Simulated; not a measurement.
**Ni (simple hexagonal type): how the settings move a single-point run**

How sensitive is a single-point run of Ni (simple hexagonal type) to its settings? A reference run comes first, then one run with altered input.

Program: an electronic-structure code. Level of theory: reference: DFT, PBE, norm-conserving pseudopotentials, the program's default files, scalar-relativistic. These are calculated values, not measurements.

1 further run of the same task is left out (it didn't finish).

## 1. The system as given

The structure is hexagonal, space group P6/mmm (No. 191). The conventional cell has a = 1.796 Å, b = 1.796 Å, c = 1.698 Å, α = 90.00°, β = 90.00°, γ = 120.00°. Ni (site symmetry 6/mmm) is surrounded by 8 Ni at 1.70 to 1.80 Å.

Coordinates:

```xyz
1
Lattice="1.7956 0.0000 0.0000 -0.8978 1.5551 0.0000 0.0000 0.0000 1.6985" Properties=species:S:1:pos:R:3 pbc="T T T"
Ni    0.0000    0.0000    0.0000
```

## 2. Reference

input.yaml reads:

```yaml
crystal:
  lattice:
    - [1.7956181332, 0.0, 0.0]
    - [-0.8978090666, 1.5550509188, 0.0]
    - [0.0, 0.0, 1.6984941785]
  atoms:
    - { symbol: Ni, position: [0.0, 0.0, 0.0], spin: 1.0 }
magnetization:
  spin_polarized: true
kpoints:
  mp_grid: { grid: [18, 18, 17] }
scf:
  occupations: { method: fermi_dirac, width: 0.1 }
hamiltonian:
  xc: pbe
  pseudopotentials: { kind: nc }
output:
  forces: true
  stress: true
  eigenvalues: true
```

Launch:

```
> dft run input.yaml --threads 1 --pin off --max-ram 3072MiB --backend cpu --events-out ev --progress --plain --runs-dir out
```

Excerpt of the output:

```text
[...]
Basis set: ecut = 1400 eV, 599 PW (Γ), exchange–correlation on 48×48×48 points (8 copies of the dense FFT grid, shifted against one another)
[...]
Magnetic group: BNS 191.233 (UNI 1463), of the structure as read, at distance tolerance 1.7e-5 Å
k-points: 333 of 5508
[...]
SCF iter   1: F=—  HF=-4623.568236 eV  |F-HF|=—  |Δ(HF+E_count)|=         —  Δρ=1.88e-1 (↑1.20e-1 ↓1.88e-1)  dr2=2.05e-1  dr2_m=8.68e-1  M=0.267 μB ∫|m|=0.272 μB  β_m=0.30  ethr=1.14e-3  ⟨swp⟩=1.0  Hψ=68520  notcnv=0
preconditioner: auto → none  [metal: Δε(μ)=0.010 eV  Ē_g=31.705 eV  σ=0.100 eV  W_gap=0.03  n_scr=0 (ndim 8)  ℏωp=53.9 eV  f_vac=0.000  D(μ)=0.58/eV (n_scr^D=8)]
SCF iter   2: F=—  HF=-4623.572653 eV  |F-HF|=—  |Δ(HF+E_count)|=   4.42e-3  Δρ=1.24e-1 (↑1.08e-1 ↓1.24e-1)  dr2=2.91e-2  dr2_m=5.22e-1  M=0.221 μB ∫|m|=0.229 μB  β_m=0.30  ethr=1.14e-3  ⟨swp⟩=2.4  Hψ=13762  notcnv=0
[...]
SCF iter  14: F=—  HF=-4623.661603 eV  |F-HF|=—  |Δ(HF+E_count)|=   2.25e-9  Δρ=2.44e-6 (↑1.14e-6 ↓2.44e-6)  dr2=8.18e-11  dr2_m=5.43e-11  M=0.000 μB ∫|m|=0.000 μB  β_m=0.76  ethr=1.89e-12  ⟨swp⟩=3.0  Hψ=21648  notcnv=0
SCF iter  15: F=-4623.661603 eV  HF=-4623.661603 eV  |F-HF|=9.09e-13  |Δ(HF+E_count)|=  2.36e-11  Δρ=2.73e-7 (↑2.12e-7 ↓2.73e-7)  dr2=1.04e-13  dr2_m=2.50e-12  M=0.000 μB ∫|m|=0.000 μB  ethr=1.00e-12  ⟨swp⟩=2.0  Hψ=17891  notcnv=0
[...]
SCF converged after 15 iterations
Magnetization: 0.0000 μB (9.0000 up, 9.0000 down)
[...]
Free energy (F): -4623.661603 eV
[...]
E sigma→0 (E₀):  -4623.651328 eV
[...]
Fermi energy:    47.997816 eV
[...]
  P = ⅓ Tr σ = 1275.8561 GPa (12758.561 kbar)
[...]
```

Run time: 17 s. Hardware: 1 thread of Arm Neoverse V2, shared host; peak memory 0.37 GiB.

## 3. Changed: mp_grid.shift [0.5, 0.5, 0.5], xc rpbe, hubbard.sites [{species: Ni, l: d, u_eff: 3.0}], hubbard.double_counting fll

input.yaml, as its differences from that of step 2:

```diff
@@ -10,3 +10,3 @@
 kpoints:
-  mp_grid: { grid: [18, 18, 17] }
+  mp_grid: { grid: [18, 18, 17], shift: [0.5, 0.5, 0.5] }
 scf:
@@ -14,4 +14,5 @@
 hamiltonian:
-  xc: pbe
+  xc: rpbe
   pseudopotentials: { kind: nc }
+  hubbard: { sites: [{ species: Ni, l: d, u_eff: 3.0 }], double_counting: fll }
 output:
```

Launch:

```
> dft run input.yaml --threads 1 --pin off --max-ram 3072MiB --backend cpu --events-out ev --progress --plain --runs-dir out
```

What it wrote:

```text
Warning: crystal.symmetry: narrowed to the stabiliser of the k-point mesh — unitary ops 24 → 8; excluded 16 operations that carry a point of the 18×18×17 mesh (shift [0.5, 0.5, 0.5]) off the mesh (the run samples exactly the mesh kpoints.mp_grid names, as under crystal.symmetry.detect: false, and its converged state has the mesh's symmetry, not the crystal's; ε∞, the Born charges and the force constants of a linear response (`dielectric:` by the response, `phonons.method: dfpt`) are averaged over those of the crystal's operations that the state keeps within a tolerance, where `mesh_tensors`, `unaveraged_element` or `gamma_mean_max_change_ev_ang2` stands beside them; a row that `dielectric.field_direction` solves alone is averaged likewise, with nothing beside; a Γ-centred mesh of equal divisions is mapped onto itself by every operation and keeps the whole group, as does a half-shifted one under kpoints.further_shifts: images)
Engine: dft
Pseudopotentials: kind: nc
Pseudopotential: Ni, nc, valence charge 18, recommended cutoff 1400 eV (normal), Ni.nc.paw
Functional definition: RPBE
  parameter kappa = 0.804
  parameter beta = 0.06672455060314922
  exchange = rpbe_x(kappa = kappa, mu = beta*pi^2/3)
  correlation = pbe_c(beta = beta)
Crystal: 1 atoms, lattice volume = 4.743 Å³
Basis set: ecut = 1400 eV, 599 PW (Γ), exchange–correlation on 48×48×48 points (8 copies of the dense FFT grid, shifted against one another)
Bands: 14, of which v1, the nominal top of the filled ones, is band 9 counted from 1 (8 counted from 0)
Symmetry: 8 space group operations
k-points: 810 of 5508
Non-local potential: Ni, projectors of the file, l = 0: 2, l = 1: 2, l = 2: 2
Initial density: superposition of atomic densities (chi_scale 0.1, normalization cell)
Starting moments: Σ|m| = 1 μB on 1 of 1 site
Initial wavefunctions: pseudopotential atomic-orbital guess
Functional: x = rpbe, c = pbe(β = 0.06672455060314922)
iter 1 solved again at ethr=2.38e-3 eV; its pass at ethr=3.10e-3 eV (dr2=4.29e-1 eV) is discarded
SCF iter   1: F=—  HF=-4623.095289 eV  |F-HF|=—  |Δ(HF+E_count)|=         —  Δρ=1.85e-1 (↑9.18e-2 ↓1.85e-1)  dr2=4.28e-1  dr2_m=6.31e-1  M=0.355 μB ∫|m|=0.368 μB  β_m=0.30  ethr=2.38e-3  ⟨swp⟩=1.0  Hψ=165532  notcnv=0
preconditioner: auto → none  [metal: Δε(μ)=0.002 eV  Ē_g=32.530 eV  σ=0.100 eV  W_gap=0.00  n_scr=0 (ndim 8)  ℏωp=53.9 eV  f_vac=0.000  D(μ)=0.47/eV (n_scr^D=8)]
SCF iter   2: F=—  HF=-4623.160484 eV  |F-HF|=—  |Δ(HF+E_count)|=   6.52e-2  Δρ=1.16e-1 (↑8.73e-2 ↓1.16e-1)  dr2=5.15e-2  dr2_m=3.89e-1  M=0.310 μB ∫|m|=0.325 μB  β_m=0.30  ethr=2.38e-3  ⟨swp⟩=2.4  Hψ=34098  notcnv=0  defer=1
SCF iter   3: F=—  HF=-4623.248235 eV  |F-HF|=—  |Δ(HF+E_count)|=   8.78e-2  Δρ=8.28e-2 (↑8.28e-2 ↓8.16e-2)  dr2=7.01e-3  dr2_m=2.71e-1  M=0.254 μB ∫|m|=0.272 μB  β_m=0.30  ethr=2.86e-4  ⟨swp⟩=2.3  Hψ=39183  notcnv=0  defer=341
SCF iter   4: F=—  HF=-4623.305951 eV  |F-HF|=—  |Δ(HF+E_count)|=   5.77e-2  Δρ=6.68e-2 (↑6.68e-2 ↓6.63e-2)  dr2=2.54e-4  dr2_m=1.92e-1  M=0.206 μB ∫|m|=0.224 μB  β_m=0.30  ethr=3.89e-5  ⟨swp⟩=2.0  Hψ=32366  notcnv=0  defer=341
SCF iter   5: F=—  HF=-4623.342444 eV  |F-HF|=—  |Δ(HF+E_count)|=   3.65e-2  Δρ=5.73e-2 (↑5.64e-2 ↓5.73e-2)  dr2=3.64e-4  dr2_m=1.39e-1  M=0.164 μB ∫|m|=0.183 μB  β_m=0.30  ethr=1.41e-6  ⟨swp⟩=2.2  Hψ=35773  notcnv=0  defer=342
SCF iter   6: F=—  HF=-4623.365611 eV  |F-HF|=—  |Δ(HF+E_count)|=   2.32e-2  Δρ=4.77e-2 (↑4.77e-2 ↓4.76e-2)  dr2=1.15e-4  dr2_m=9.84e-2  M=0.132 μB ∫|m|=0.150 μB  β_m=0.30  ethr=1.41e-6  ⟨swp⟩=2.0  Hψ=30841  notcnv=0  defer=342
SCF iter   7: F=—  HF=-4623.380432 eV  |F-HF|=—  |Δ(HF+E_count)|=   1.48e-2  Δρ=4.05e-2 (↑3.95e-2 ↓4.05e-2)  dr2=2.67e-4  dr2_m=6.86e-2  M=0.107 μB ∫|m|=0.124 μB  β_m=0.30  ethr=6.40e-7  ⟨swp⟩=2.2  Hψ=35157  notcnv=0  defer=342
SCF iter   8: F=—  HF=-4623.389887 eV  |F-HF|=—  |Δ(HF+E_count)|=   9.46e-3  Δρ=3.32e-2 (↑3.32e-2 ↓3.26e-2)  dr2=1.04e-4  dr2_m=4.66e-2  M=0.089 μB ∫|m|=0.104 μB  β_m=0.30  ethr=6.40e-7  ⟨swp⟩=2.1  Hψ=37195  notcnv=0  defer=343
Mixer restart at iter 8: flushing history
spin-set hold released at iteration 8 (site moments contracting): the magnetisation degrees of freedom join the quasi-Newton model from the next iteration; the mixer history was flushed
SCF iter   9: F=—  HF=-4623.395921 eV  |F-HF|=—  |Δ(HF+E_count)|=   6.03e-3  Δρ=2.72e-2 (↑2.71e-2 ↓2.72e-2)  dr2=1.58e-5  dr2_m=3.20e-2  M=0.073 μB ∫|m|=0.087 μB  β_m=0.47  ethr=5.75e-7  ⟨swp⟩=2.3  Hψ=32905  notcnv=0  defer=343
SCF iter  10: F=—  HF=-4623.406803 eV  |F-HF|=—  |Δ(HF+E_count)|=   1.09e-2  Δρ=9.19e-3 (↑9.19e-3 ↓7.45e-3)  dr2=7.24e-5  dr2_m=3.00e-3  M=0.023 μB ∫|m|=0.030 μB  β_m=0.73  ethr=8.78e-8  ⟨swp⟩=3.2  Hψ=49577  notcnv=0  defer=344
SCF iter  11: F=—  HF=-4623.407880 eV  |F-HF|=—  |Δ(HF+E_count)|=   1.08e-3  Δρ=2.57e-3 (↑1.35e-3 ↓2.57e-3)  dr2=1.67e-4  dr2_m=8.41e-5  M=0.003 μB ∫|m|=0.004 μB  β_m=0.72  ethr=8.78e-8  ⟨swp⟩=2.7  Hψ=44040  notcnv=0  defer=342
SCF iter  12: F=—  HF=-4623.407879 eV  |F-HF|=—  |Δ(HF+E_count)|=   1.19e-6  Δρ=1.18e-3 (↑1.18e-3 ↓7.11e-4)  dr2=4.11e-5  dr2_m=1.75e-5  M=0.001 μB ∫|m|=0.002 μB  β_m=0.70  ethr=8.78e-8  ⟨swp⟩=2.4  Hψ=40778  notcnv=0  defer=327
SCF iter  13: F=—  HF=-4623.407874 eV  |F-HF|=—  |Δ(HF+E_count)|=   4.73e-6  Δρ=3.67e-4 (↑3.67e-4 ↓1.90e-4)  dr2=2.53e-6  dr2_m=2.22e-6  M=0.000 μB ∫|m|=0.001 μB  β_m=0.83  ethr=8.78e-8  ⟨swp⟩=2.5  Hψ=35742  notcnv=0  defer=324
iter 14 did not close the SCF: its close was put off for a magnetic moment that had not settled (scf_convergence_deferred on its scf_iter line)
SCF iter  14: F=-4623.407874 eV  HF=-4623.407874 eV  |F-HF|=4.95e-8  |Δ(HF+E_count)|=   2.25e-7  Δρ=6.84e-5 (↑6.84e-5 ↓4.30e-5)  dr2=8.96e-8  dr2_m=8.94e-8  M=0.000 μB ∫|m|=0.000 μB  β_m=0.91  ethr=5.56e-10  ⟨swp⟩=6.6  Hψ=126173  notcnv=0
iter 15 did not close the SCF: its close was put off for a magnetic moment that had not settled (scf_convergence_deferred on its scf_iter line)
SCF iter  15: F=-4623.407874 eV  HF=-4623.407874 eV  |F-HF|=7.37e-10  |Δ(HF+E_count)|=   1.18e-8  Δρ=8.58e-6 (↑8.58e-6 ↓3.26e-6)  dr2=1.23e-9  dr2_m=8.87e-10  M=0.000 μB ∫|m|=0.000 μB  β_m=0.86  ethr=4.98e-10  ⟨swp⟩=2.4  Hψ=80299  notcnv=0
SCF iter  16: F=-4623.407874 eV  HF=-4623.407874 eV  |F-HF|=3.64e-12  |Δ(HF+E_count)|=  3.00e-11  Δρ=7.09e-7 (↑7.09e-7 ↓6.71e-7)  dr2=9.21e-12  dr2_m=1.22e-11  M=0.000 μB ∫|m|=0.000 μB  ethr=6.85e-12  ⟨swp⟩=1.2  Hψ=65830  notcnv=0
SCF 1 converged in 16 iterations: F = -4623.407874 eV  dr2 = 9.21e-12
WARN: the starting moments were not kept: the SCF closed with an absolute magnetisation of 7.0e-7 μB, where they sum to 1 μB in size (1 site). That is at most 0.1 of that sum. Measured as dr2_m measures the in/out step, that magnetisation stands 2.3e-12 eV from none, at or under the dr2_threshold of 1.0e-7 eV: it is no larger than a step whose dr2_m would equal this threshold. The system may hold no moment; this SCF shows only that its start led to no more than that. To try another start: raise the starting moments (crystal.atoms[].spin, magnetization.per_species, magnetization.initial_magnetization, or on a non-collinear deck that types none of these the spinor_matrix: blocks that start its atoms; where the total moment is fixed, keep their sum and leave initial_magnetization as it is; typed ones take the place of any that the run laid by itself, positive ones on a crystal's lanthanoids without a Hubbard term where scf.initial_density.shell_occupations: [] is typed) or, if the notice of its spin-set hold's release reads "site moments contracting" or "site moments show no strong build", lengthen the hold (scf.mixing.spin_hold: { on: { confirm: 4 } }). Each may lead to a state that holds a moment. A second SCF, from the converged charge density, with the starting moments and any scf.initial_density.shell_occupations laid on it anew, would have followed, and was not run: the deck does not ask for one (magnetization.retry_lost_moments is false, the default). To let it run, set magnetization.retry_lost_moments: true and run the deck again, where that key's refused combinations let it; where memory then withholds it, that run's warning says so.
SCF converged after 16 iterations
Magnetization: 0.0000 μB (9.0000 up, 9.0000 down)
Absolute magnetization: 0.0000 μB (∫|ρ↑−ρ↓|)
Spin contamination: 0.0000 ħ² per cell (⟨S²⟩ above its minimum at these occupations)
Per-site moments (μB) at R_I (Å): [(2.9510841163711617e-7, 0.70062884863125)]
Free energy (F): -4623.407874 eV
Harris-Foulkes:  -4623.407874 eV  (|F-HF|=3.64e-12)
Internal energy: -4623.394090 eV  (E = F + TS)
E sigma→0 (E₀):  -4623.400982 eV
Entropy (-TS):   -0.013784 eV (-13.784 meV/atom)
Fermi energy:    47.293587 eV
--- Per-component energies (eV) ---
  E_band       = 181.938658
  E_kinetic    = 2368.819770
  E_local      = -2264.134707  (includes V_loc(G=0)·N_el)
  E_nonlocal   = -1018.754804
  E_hartree    = 874.876148
  E_xc         = -613.879373
  E_vxc        = -642.284886  (∫ρ·V_xc dr)
  E_hubbard    = 1.132065  (on-site DFT+U / exact-exchange correction)
  E_vhub       = -11.459160  (the Hubbard potential's part of the band-sum identity)
  E_ewald      = -3971.453190
  E_smearing   = -0.013784  (= −TS)
  E_closure    = 0.000000  (closes the sum)
  Σ components = -4623.407874   (vs F -4623.407874, Δ=0.00e0)
--- Forces (eV/Å), atoms counted from 1 ---
  atom   1  Ni     0.00000000     0.00000000     0.00000000
  max |Σ_I F_I| component: 0.00e0 eV/Å
--- Stress (GPa, compression-positive) ---
     1265.763139      -0.377829       0.000000
       -0.377829    1265.326860       0.000000
        0.000000       0.000000    1282.532067
  P = ⅓ Tr σ = 1271.2074 GPa (12712.074 kbar)
--- Band table (eV; the first three rows and the last of 1620) ---
  k-point 0 ↑: bands = ["-58.7620", "-16.8853", "-16.8094", "-16.6654", "32.8118", "35.4934", "40.4038", "40.6817", "47.1526", "47.2475", "77.0662", "80.8675", "91.9051", "92.5305"]
  k-point 1 ↑: bands = ["-58.7023", "-16.9735", "-16.8575", "-16.7842", "33.2141", "35.9268", "40.4813", "40.7560", "46.8514", "46.9406", "77.3843", "78.0357", "92.5154", "92.9206"]
  k-point 2 ↑: bands = ["-58.5905", "-17.5321", "-16.8105", "-16.7370", "33.9051", "36.8116", "40.6273", "40.8960", "46.3114", "46.3840", "74.4551", "78.0157", "92.8467", "93.1737"]
  k-point 809 ↓: bands = ["-56.8280", "-19.9792", "-19.9688", "-17.2041", "31.9860", "36.6004", "41.2967", "48.1952", "49.7427", "58.8854", "61.8062", "70.0026", "80.5030", "84.0183"]
Occupation matrices written to <dir>
```

It took 48 s on 1 thread of Arm Neoverse V2, shared host; peak memory 0.71 GiB.

Total energies don't compare across a change of functional; the pressure goes from 1275.9 to 1271.2 GPa. The k-point mesh and Hubbard U changed too. Cost: 16 SCF cycles against 15, 48 s against 17 s.

## 4. Side by side

| run | ending | energy change | pressure (GPa) | gap (eV) | force (eV/Å) | cycles | time |
| --- | --- | --- | --- | --- | --- | --- | --- |
| reference | converged | - | 1275.9 | 0.00 | 0.00 | 15 | 17 s |
| 1: mp_grid.shift [0.5, 0.5, 0.5], xc rpbe, hubbard.sites [{species: Ni, l: d, u_eff: 3.0}], hubbard.double_counting fll | converged | not comparable | 1271.2 | 0.00 | 0.00 | 16 | 48 s |

Residual by cycle in the longest SCF loop of each run; runs are numbered as in the table. The quantity is the density residual dr2, in eV.

| cycle | reference | run 1 |
| --- | --- | --- |
| 1 | 0.205 | 0.428 |
| 2 | 0.0291 | 0.0515 |
| 4 | 5.9e-5 | 2.5e-4 |
| 5 | 8.8e-6 | 3.6e-4 |
| 6 | 3.5e-6 | 1.2e-4 |
| 8 | 6.0e-7 | 1.0e-4 |
| 9 | 1.5e-6 | 1.6e-5 |
| 11 | 5.6e-6 | 1.7e-4 |
| 12 | 4.2e-8 | 4.1e-5 |
| 13 | 3.4e-10 | 2.5e-6 |
| 15 | 1.0e-13 | 1.2e-9 |
| 16 | - | 9.2e-12 |

What this shows: Total energies don't compare across a change of functional; the pressure goes from 1275.9 to 1271.2 GPa. The k-point mesh and Hubbard U changed too. Cost: 16 SCF cycles against 15, 48 s against 17 s. A changed U is a change of model: its shifts are not errors of convergence. The structure is not at rest: the sound run finds 1276 GPa, so these are no properties of the relaxed crystal. 
